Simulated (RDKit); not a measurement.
# C2H5NSi (SMILES C=C1N[SiH2]1) at UFF

We compute a geometry optimisation of C2H5NSi. The job is set up through a Python script.

The calculation is run with RDKit 2026.09.1.

1 further run of the same task is left out (set aside as unsound or not needed).

**1. The structure to begin with**

C2H5NSi: 9 atoms, total charge 0, spin state singlet. SMILES: `C=C1N[SiH2]1`. Geometry: relaxed at GFN2-xTB. The run starts from this shape.

Bond lengths: C1–C2 1.316 Å, C2–N3 1.401 Å, C2–Si4 1.848 Å, N3–Si4 1.733 Å, C1–H5 1.076 Å, C1–H6 1.080 Å, N3–H7 1.007 Å, Si4–H8 1.456 Å, Si4–H9 1.452 Å. Some angles: C1–C2–N3 136.2°, C1–C2–Si4 160.8°, N3–C2–Si4 62.7°, C2–N3–Si4 71.4°, C2–Si4–N3 45.9°, C2–C1–H5 121.3°, C2–C1–H6 121.8°, C2–N3–H7 127.5°, Si4–N3–H7 151.0°, C2–Si4–H8 119.3°.

**2. A geometry optimisation at UFF**

mol.xyz

```xyz
9

C     -0.091180     1.278720    -1.112660
C     -0.077560     0.313060    -0.218390
N      0.760040    -0.078300     0.833940
Si    -0.502720    -1.253280     0.666280
H     -0.892020     1.369910    -1.824930
H      0.685940     2.027450    -1.153390
H      1.729550     0.160780     0.967570
H     -0.216430    -2.531940     0.031090
H     -1.395610    -1.286400     1.810480
```

ff.py

```python
# UFF minimise with RDKit
import json
import numpy as np
from rdkit import Chem
from rdkit.Chem import AllChem
from rdkit.Chem import rdDetermineBonds

m = Chem.MolFromXYZFile("mol.xyz")
rdDetermineBonds.DetermineBonds(m, charge=0)
print("perceived SMILES:", Chem.MolToSmiles(Chem.RemoveHs(m)))
symbols = [a.GetSymbol() for a in m.GetAtoms()]
start = m.GetConformer().GetPositions().copy()

ff = AllChem.UFFGetMoleculeForceField(m)
e0 = ff.CalcEnergy()
print(f"start   E = {e0:.5f} kcal/mol")
path, flag, n = [], 1, 0
while flag and n < 2000:
    flag = ff.Minimize(maxIts=20, forceTol=0.0001)
    n += 20
    path.append((n, ff.CalcEnergy(), m.GetConformer().GetPositions().tolist()))
    print(f"{n:5d}   E = {path[-1][1]:.5f} kcal/mol")
print("converged" if flag == 0 else "iteration limit reached")
final = m.GetConformer().GetPositions()
for a, p in zip(symbols, final):
    print(f"{a:<2} {p[0]:11.5f} {p[1]:11.5f} {p[2]:11.5f}")
print(f"energy gained {e0 - path[-1][1]:.4f} kcal/mol")
json.dump(dict(symbols=symbols, start=start.tolist(), start_energy=e0, energy=path[-1][1], final=final.tolist(), path=path, success=flag == 0), open("results.json", "w"))
```

On the command line:

```sh
$ python ff.py
```

Output:

```text
perceived SMILES: C=C1N[SiH2]1
start   E = 153.43648 kcal/mol
   20   E = 101.37149 kcal/mol
   40   E = 101.20227 kcal/mol
   60   E = 101.20209 kcal/mol
   80   E = 101.20209 kcal/mol
converged
C     -0.25780     1.22196    -1.14339
C      0.03226     0.31330    -0.22605
N      1.00326    -0.21438     0.85416
Si    -0.41338    -1.11216     0.59857
H     -1.17599     1.14638    -1.70993
H      0.42404     2.04092    -1.32667
H      1.89938    -0.10194     1.37648
H     -0.13693    -2.36540    -0.11891
H     -1.37483    -0.92867     1.69573
energy gained 52.2344 kcal/mol
```

Wall time 0.18 s (1 thread of Arm Neoverse V2, shared host).

The path in brief:

| step | energy from the first frame kept (eV) |
| --- | --- |
| 20 | 0.0000 |
| 40 | -0.0073 |
| 60 | -0.0073 |
| 80 | -0.0073 |

After the run. Bond lengths: C1–C2 1.323 Å, C2–N3 1.545 Å, C2–Si4 1.706 Å, N3–Si4 1.697 Å, C1–H5 1.082 Å, C1–H6 1.081 Å, N3–H7 1.043 Å, Si4–H8 1.470 Å, Si4–H9 1.470 Å. Some angles: C1–C2–N3 148.9°, C1–C2–Si4 148.4°, N3–C2–Si4 62.7°, C2–N3–Si4 63.3°, C2–Si4–N3 54.0°, C2–C1–H5 120.1°, C2–C1–H6 120.0°, C2–N3–H7 148.5°, Si4–N3–H7 148.2°, C2–Si4–H8 115.3°.

**3. What came out**

Level: UFF.

| quantity | value |
| --- | --- |
| steric energy (arbitrary zero) | 0.16128 Eh |

What this shows: At the final geometry: Bond lengths: C1–C2 1.323 Å, C2–N3 1.545 Å, C2–Si4 1.706 Å, N3–Si4 1.697 Å, C1–H5 1.082 Å, C1–H6 1.081 Å, N3–H7 1.043 Å, Si4–H8 1.470 Å, Si4–H9 1.470 Å. Some angles: C1–C2–N3 148.9°, C1–C2–Si4 148.4°, N3–C2–Si4 62.7°, C2–N3–Si4 63.3°, C2–Si4–N3 54.0°, C2–C1–H5 120.1°, C2–C1–H6 120.0°, C2–N3–H7 148.5°, Si4–N3–H7 148.2°, C2–Si4–H8 115.3°. The optimisation took 80 steps and changed the energy by -2.265 eV.
